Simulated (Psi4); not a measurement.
# MoCl4O (SMILES O=[Mo](Cl)(Cl)(Cl)Cl): wB97X/def2-SVP (core potential), part 2 of 2

Psi4 1.11.

## (3) The distorted shape: energy and forces at wB97X/def2-SVP (core potential)

File calc.py:

```python
import psi4

psi4.set_memory('2200 MB')
psi4.set_num_threads(1)
psi4.core.set_output_file('psi4.out', False)

geom = psi4.geometry("""
0 1
O     -1.315699    -3.158203     1.502876
Mo    -0.728659    -1.750223     0.831776
Cl     1.396581    -2.359933     1.145286
Cl    -1.716249    -2.146553    -1.131344
Cl     0.775250     1.861870    -0.884910
Cl    -1.753229    -0.473773     2.351136
symmetry c1
no_reorient
no_com
""")

psi4.set_options({
    'basis': 'def2-SVP',
    'reference': 'rks',
    'puream': True,
    'e_convergence': 1e-09,
    'd_convergence': 1e-08,
    'scf_type': 'pk',
    'dft_radial_points': 99,
    'dft_spherical_points': 590,
})

e_tot, wfn = psi4.gradient("WB97X", molecule=geom, return_wfn=True)
psi4.oeprop(wfn, "QUADRUPOLE", "WIBERG_LOWDIN_INDICES", "DIPOLE")
print('gradient / Eh bohr^-1')
print(e_tot.np.round(6))
print(f'energy = {wfn.energy():.10f} Eh')
```

Launch:

```bash
$ python calc.py
```

psi4.out:

```text
gradient() will perform analytic gradient computation.

   => Loading Basis Set <=

    Name: DEF2-SVP
    Role: ORBITAL
    Keyword: BASIS

    !!!  WARNING: ECP capability is in beta. Please check occupations closely.  !!!

         ---------------------------------------------------------
                                   SCF
                              RKS Reference
                        1 Threads,   2098 MiB Core
         ---------------------------------------------------------

  ==> Geometry <==

    Molecular point group: c1
    Full point group: C1

    Geometry (in Angstrom), charge = 0, multiplicity = 1:

       Center              X                  Y                   Z               Mass
    ------------   -----------------  -----------------  -----------------  -----------------
         O           -1.315699000000    -3.158203000000     1.502876000000    15.994914619570
         MO          -0.728659000000    -1.750223000000     0.831776000000    97.905404820000
         CL           1.396581000000    -2.359933000000     1.145286000000    34.968852682000
         CL          -1.716249000000    -2.146553000000    -1.131344000000    34.968852682000
         CL           0.775250000000     1.861870000000    -0.884910000000    34.968852682000
         CL          -1.753229000000    -0.473773000000     2.351136000000    34.968852682000

  Running in c1 symmetry.

  Rotational constants: A =      0.03230  B =      0.01141  C =      0.01140 [cm^-1]
  Rotational constants: A =    968.25029  B =    341.97456  C =    341.90540 [MHz]
  Nuclear repulsion =  537.962432045785249

  Charge       = 0
  Multiplicity = 1
  Electrons    = 90
  Nalpha       = 45
  Nbeta        = 45

  ==> Algorithm <==

  SCF Algorithm Type is PK.
  DIIS enabled.
  MOM disabled.
  Fractional occupation disabled.
  Guess Type is SAD.
  Energy threshold   = 1.00e-09
  Density threshold  = 1.00e-08
  Integral threshold = 1.00e-12

  ==> Primary Basis <==

  Basis Set: DEF2-SVP
    Blend: DEF2-SVP
    Number of shells: 49
    Number of basis functions: 117
    Number of Cartesian functions: 127
    Spherical Harmonics?: true
    Max angular momentum: 3

  Core potential: DEF2-SVP
    Number of shells: 4
    Number of ECP primitives: 14
    Number of ECP core electrons: 28
    Max angular momentum: 3

  ==> DFT Potential <==

   => LibXC <=

    Version 7.1.2

   => Composite Functional: WB97X <=

    wB97X Hyb-GGA Exchange-Correlation Functional

    Deriv               =              1
    GGA                 =           TRUE
    Meta                =          FALSE

    Exchange Hybrid     =           TRUE
    MP2 Hybrid          =          FALSE

   => Exchange-Correlation Functionals <=

    1.0000   wB97X range-separated functional

   => Exact (HF) Exchange <=

    0.8423            HF,LR [omega = 0.3000]
    0.1577               HF

   => LibXC Density Thresholds  <==

    XC_HYB_GGA_XC_WB97X:  1.00E-14

   => Molecular Quadrature <=

    Radial Scheme          =       TREUTLER
    Pruning Scheme         =           NONE
    Nuclear Scheme         =       TREUTLER

    Blocking Scheme        =         OCTREE
    BS radius alpha        =              1
    Pruning alpha          =              1
    Radial Points          =             99
    Spherical Points       =            590
    Total Points           =         334430
    Total Blocks           =           2577
    Max Points             =            256
    Max Functions          =            101
    Weights Tolerance      =       1.00E-15

  ==> Integral Setup <==

  Using in-core PK algorithm.
   Calculation information:
      Number of atoms:                   6
      Number of AO shells:              49
      Number of primitives:            103
      Number of atomic orbitals:       127
      Number of basis functions:       117

      Integral cutoff                 1.00e-12
      Number of threads:                 1

  Performing in-core PK
  Using 71487468 doubles for integral storage.
  We computed 468798 shell quartets total.
  Whereas there are 750925 unique shell quartets.

  Computing range-separated integrals for PK
  We computed 468798 wK shell quartets total.
  Whereas there are 750925 wK unique shell quartets.

  ==> DiskJK: Disk-Based J/K Matrices <==

    J tasked:                  Yes
    K tasked:                  Yes
    wK tasked:                 Yes
    Omega:               3.000E-01
    Memory [MiB]:             1429
    Schwarz Cutoff:          1E-12

  Cached 20.0% of DFT collocation blocks in 0.130 [GiB].

  Minimum eigenvalue in the overlap matrix is 1.0733768687E-02.
  Reciprocal condition number of the overlap matrix is 2.7176228043E-03.
    Using symmetric orthogonalization.

  ==> Pre-Iterations <==

  SCF Guess: Superposition of Atomic Densities via on-the-fly atomic UHF (no occupation information).

   -------------------------
    Irrep   Nso     Nmo
   -------------------------
     A        117     117
   -------------------------
    Total     117     117
   -------------------------

  ==> Iterations <==

                        Total Energy        Delta E     RMS |[F,P]|

   @RKS iter SAD: -1982.65519693854776   -1.98266e+03   0.00000e+00
   @RKS iter   1: -1982.53764482615611    1.17552e-01   1.14741e-02 DIIS/ADIIS
   @RKS iter   2: -1968.06840605153047    1.44692e+01   3.28917e-02 DIIS/ADIIS
   @RKS iter   3: -1983.18364653811227   -1.51152e+01   8.01949e-03 DIIS/ADIIS
   @RKS iter   4: -1974.05994017398825    9.12371e+00   1.89871e-02 DIIS/ADIIS
   @RKS iter   5: -1983.51167932571661   -9.45174e+00   1.71653e-03 DIIS/ADIIS
   @RKS iter   6: -1983.54185439847743   -3.01751e-02   8.83203e-04 DIIS/ADIIS
   @RKS iter   7: -1983.55632131535458   -1.44669e-02   3.82524e-04 DIIS/ADIIS
   @RKS iter   8: -1983.55743583020308   -1.11451e-03   5.21228e-04 DIIS/ADIIS
   @RKS iter   9: -1983.55933248237989   -1.89665e-03   3.08920e-04 DIIS/ADIIS
[... 73 lines of further cycles ...]
   @RKS iter  83: -1983.56151499951898    5.36602e-11   1.04349e-08 DIIS
   @RKS iter  84: -1983.56151499948828    3.06954e-11   1.07728e-08 DIIS
   @RKS iter  85: -1983.56151499949146   -3.18323e-12   1.08369e-08 DIIS
   @RKS iter  86: -1983.56151499948987    1.59162e-12   1.08595e-08 DIIS
   @RKS iter  87: -1983.56151499947578    1.40972e-11   1.07594e-08 DIIS
   @RKS iter  88: -1983.56151499948623   -1.04592e-11   1.06283e-08 DIIS
   @RKS iter  89: -1983.56151499950306   -1.68257e-11   1.04329e-08 DIIS
   @RKS iter  90: -1983.56151499949738    5.68434e-12   1.06102e-08 DIIS
   @RKS iter  91: -1983.56151499947987    1.75078e-11   1.00413e-08 DIIS
   @RKS iter  92: -1983.56151499948533   -5.45697e-12   8.87403e-09 DIIS
  Energy and wave function converged.

  ==> Post-Iterations <==

   Electrons on quadrature grid:
      Ntotal   =   90.0000009621 ; deviation = 9.621e-07

    Orbital Energies [Eh]
    ---------------------

    Doubly Occupied:

       1A   -101.572398     2A   -101.572318     3A   -101.572136
       4A   -101.329525     5A    -19.378345     6A     -9.645402
       7A     -9.645320     8A     -9.645131     9A     -9.398890
      10A     -7.410536    11A     -7.410457    12A     -7.410278
      13A     -7.405932    14A     -7.405854    15A     -7.405671
      16A     -7.403820    17A     -7.403734    18A     -7.403530
      19A     -7.161178    20A     -7.160638    21A     -7.160577
      22A     -2.949815    23A     -1.958398    24A     -1.937874
      25A     -1.937797    26A     -1.161907    27A     -1.036753
      28A     -1.024122    29A     -1.023946    30A     -0.772613
      31A     -0.649519    32A     -0.644537    33A     -0.644515
      34A     -0.607700    35A     -0.607606    36A     -0.582652
      37A     -0.536395    38A     -0.536332    39A     -0.524388
      40A     -0.504928    41A     -0.499700    42A     -0.499585
      43A     -0.299009    44A     -0.285687    45A     -0.285664

    Virtual:

      46A     -0.163214    47A     -0.163169    48A     -0.126713
      49A     -0.126698    50A     -0.044067    51A      0.035162
      52A      0.096956    53A      0.097014    54A      0.099739
      55A      0.183420    56A      0.266859    57A      0.266912
      58A      0.301281    59A      0.313538    60A      0.313547
      61A      0.321339    62A      0.480205    63A      0.480321
      64A      0.658447    65A      0.660893    66A      0.661097
      67A      0.696176    68A      0.699059    69A      0.741734
      70A      0.762690    71A      0.762753    72A      0.779840
      73A      0.779985    74A      0.791907    75A      0.803153
      76A      0.803168    77A      0.820129    78A      0.820147
      79A      0.833761    80A      0.869858    81A      0.874328
      82A      0.874340    83A      0.916613    84A      0.943718
      85A      0.991118    86A      0.991334    87A      1.022350
      88A      1.022383    89A      1.023141    90A      1.023210
      91A      1.023433    92A      1.107729    93A      1.111187
      94A      1.111224    95A      1.135484    96A      1.135677
      97A      1.154696    98A      1.154809    99A      1.181741
     100A      1.218091   101A      1.231560   102A      1.231632
     103A      1.357672   104A      1.357699   105A      1.394615
     106A      1.423833   107A      1.530319   108A      1.560158
     109A      1.560476   110A      1.630611   111A      1.745285
     112A      2.617583   113A      2.617627   114A      2.816043
     115A      2.816075   116A      3.005512   117A     39.547134

    Final Occupation by Irrep:
              A
    DOCC [    45 ]
    NA   [    45 ]
    NB   [    45 ]

  @RKS Final Energy: -1983.56151499948533

   => Energetics <=

    Nuclear Repulsion Energy =            537.9624320457852491
    One-Electron Energy =               -3830.2492677508234920
    Two-Electron Energy =                1406.0909404678163810
    DFT Exchange-Correlation Energy =     -97.3656197622634210
    Empirical Dispersion Energy =           0.0000000000000000
    VV10 Nonlocal Energy =                  0.0000000000000000
    Total Energy =                      -1983.5615149994853255

Computation Completed

Properties will be evaluated at   0.000000,   0.000000,   0.000000 [a0]

Properties computed using the SCF density matrix

 Multipole Moments:

 ------------------------------------------------------------------------------------
     Multipole            Electronic (a.u.)      Nuclear  (a.u.)        Total (a.u.)
 ------------------------------------------------------------------------------------

 L = 1.  Multiply by 2.5417464519 to convert [e a0] to [Debye]
 Dipole X            :         79.4726229          -80.8553659           -1.3827430
 Dipole Y            :        190.9024002         -194.2286193           -3.3262191
 Dipole Z            :        -90.7011373           92.2767024            1.5755651
 Magnitude           :                                                    3.9316812

 ------------------------------------------------------------------------------------

	total time  =        122 seconds =       2.03 minutes

         ------------------------------------------------------------
                                   SCF GRAD
         ------------------------------------------------------------

  ==> Geometry <==

    Molecular point group: c1
    Full point group: C1

    Geometry (in Angstrom), charge = 0, multiplicity = 1:

       Center              X                  Y                   Z               Mass
    ------------   -----------------  -----------------  -----------------  -----------------
         O           -1.315699000000    -3.158203000000     1.502876000000    15.994914619570
         MO          -0.728659000000    -1.750223000000     0.831776000000    97.905404820000
         CL           1.396581000000    -2.359933000000     1.145286000000    34.968852682000
         CL          -1.716249000000    -2.146553000000    -1.131344000000    34.968852682000
         CL           0.775250000000     1.861870000000    -0.884910000000    34.968852682000
         CL          -1.753229000000    -0.473773000000     2.351136000000    34.968852682000

  Nuclear repulsion =  537.962432045785249

  ==> Basis Set <==

  Basis Set: DEF2-SVP
    Blend: DEF2-SVP
    Number of shells: 49
    Number of basis functions: 117
    Number of Cartesian functions: 127
    Spherical Harmonics?: true
    Max angular momentum: 3

  Core potential: DEF2-SVP
    Number of shells: 4
    Number of ECP primitives: 14
    Number of ECP core electrons: 28
    Max angular momentum: 3

  ==> DirectJKGrad: Integral-Direct SCF Gradients <==

    Gradient:                    1
    J tasked:                  Yes
    K tasked:                  Yes
    wK tasked:                 Yes
    Omega:               3.000E-01
    Integrals threads:           1
    Schwarz Cutoff:          1E-12

  ==> DFT Potential <==

   => LibXC <=

    Version 7.1.2

   => Composite Functional: WB97X <=

    wB97X Hyb-GGA Exchange-Correlation Functional

    Deriv               =              1
    GGA                 =           TRUE
    Meta                =          FALSE

    Exchange Hybrid     =           TRUE
    MP2 Hybrid          =          FALSE

   => Exchange-Correlation Functionals <=

    1.0000   wB97X range-separated functional

   => Exact (HF) Exchange <=

    0.8423            HF,LR [omega = 0.3000]
    0.1577               HF

   => LibXC Density Thresholds  <==

    XC_HYB_GGA_XC_WB97X:  1.00E-14

   => Molecular Quadrature <=

    Radial Scheme          =       TREUTLER
    Pruning Scheme         =           NONE
    Nuclear Scheme         =       TREUTLER

    Blocking Scheme        =         OCTREE
    BS radius alpha        =              1
    Pruning alpha          =              1
    Radial Points          =             99
    Spherical Points       =            590
    Total Points           =         334430
    Total Blocks           =           2577
    Max Points             =            256
    Max Functions          =            101
    Weights Tolerance      =       1.00E-15

  -Total Gradient:
     Atom            X                  Y                   Z
    ------   -----------------  -----------------  -----------------
       1       -0.018844224701    -0.045408513462     0.021417519847
       2        0.025892048296     0.062319001187    -0.029476887826
       3        0.002352280251    -0.015560420659     0.007568826238
       4       -0.009280264585    -0.014778552158    -0.000948623474
       5        0.009196046108     0.022020506635    -0.010530785289
       6       -0.009333374984    -0.008572793241     0.011975563229

	total time  =         20 seconds =       0.33 minutes

Properties will be evaluated at   0.000000,   0.000000,   0.000000 [a0]
OEProp: No title given, name of density matrix used for the following properties is 'SCF density'

 Multipole Moments:

 ------------------------------------------------------------------------------------
     Multipole            Electronic (a.u.)      Nuclear  (a.u.)        Total (a.u.)
 ------------------------------------------------------------------------------------

 L = 1.  Multiply by 2.5417464519 to convert [e a0] to [Debye]
 Dipole X            :         79.4726229          -80.8553659           -1.3827430
 Dipole Y            :        190.9024002         -194.2286193           -3.3262191
 Dipole Z            :        -90.7011373           92.2767024            1.5755651
 Magnitude           :                                                    3.9316812

 L = 2.  Multiply by 1.3450342976 to convert [e a0^2] to [Debye ang]
 Quadrupole XX       :       -651.7479198          596.3138225          -55.4340972
 Quadrupole XY       :       -346.5577685          344.0873513           -2.4704172
 Quadrupole XZ       :        164.8821418         -163.7047757            1.1773662
 Quadrupole YY       :      -1340.3423881         1279.9974799          -60.3449081
 Quadrupole YZ       :        395.4960876         -392.6772074            2.8188802
 Quadrupole ZZ       :       -695.3162633          639.5703599          -55.7459034
 Traceless XX        :        244.0542706         -242.3133983            1.7408724
 Traceless YY        :       -444.5401977          441.3702592           -3.1699385
 Traceless ZZ        :        200.4859271         -199.0568609            1.4290662

 ------------------------------------------------------------------------------------

  Wiberg Bond Indices using Orthogonal Lowdin Orbitals:

  Irrep: 1 Size: 6 x 6

                 1                   2                   3                   4                   5

    1     0.00000000000000     2.77594912185706     0.09743277778828     0.09765966529297     0.05786286986168
    2     2.77594912185706     0.00000000000000     1.79083191810940     1.79134076586011     0.66115218923585
    3     0.09743277778828     1.79083191810940     0.00000000000000     0.08047191521474     0.05154784375731
    4     0.09765966529297     1.79134076586011     0.08047191521474     0.00000000000000     0.05111377741358
    5     0.05786286986168     0.66115218923585     0.05154784375731     0.05111377741358     0.00000000000000
    6     0.09688142655067     1.78957808467039     0.08045779549875     0.08046368341186     0.05267749813901

                 6

    1     0.09688142655067
    2     1.78957808467039
    3     0.08045779549875
    4     0.08046368341186
    5     0.05267749813901
    6     0.00000000000000

  Atomic Valences:

 #  #
 Irrep: 1
      1:    3.125785861350663
      2:    8.808852079732802
      3:    2.100742250368473
      4:    2.101049807193262
      5:    0.874354178407436
      6:    2.100058488270673
```

The script printed:

```text
gradient / Eh bohr^-1
[[-0.018844 -0.045409  0.021418]
 [ 0.025892  0.062319 -0.029477]
 [ 0.002352 -0.01556   0.007569]
 [-0.00928  -0.014779 -0.000949]
 [ 0.009196  0.022021 -0.010531]
 [-0.009333 -0.008573  0.011976]]
energy = -1983.5615149995 Eh
```

It took 2.4 min on 1 thread of AMD EPYC 7R43 (Zen 3), shared host; peak memory 0.89 GiB.

## (4) Outcome

The summary covers parts 1 to 2.

At wB97X/def2-SVP (core potential):

```
                                                           quantity           value
                                          first shape: total energy  -1983.70397 Eh
                                         first shape: dipole moment          1.36 D
                                           first shape: HOMO energy       -11.08 eV
                                           first shape: LUMO energy        -2.93 eV
                                         first shape: HOMO–LUMO gap         8.16 eV
                                      distorted shape: total energy  -1983.56151 Eh
                                     distorted shape: dipole moment          9.99 D
                                       distorted shape: HOMO energy        -7.77 eV
                                       distorted shape: LUMO energy        -4.44 eV
                                     distorted shape: HOMO–LUMO gap         3.33 eV
                          distorted shape: largest force on an atom      3.787 eV/Å
energy change with the Mo2–Cl5 bond stretched from 2.374 to 4.273 Å        3.876 eV
```

**Reading.** One bond (distorted shape) is far stretched, which a spin-restricted single reference describes badly; a broken-symmetry solution may lie lower. With the Mo2–Cl5 bond stretched from 2.374 to 4.273 Å the energy rises by 3.88 eV (89 kcal/mol). The first shape isn't relaxed at this level, so the change isn't measured from a minimum. A restricted reference can't describe the breaking bond well at this length.
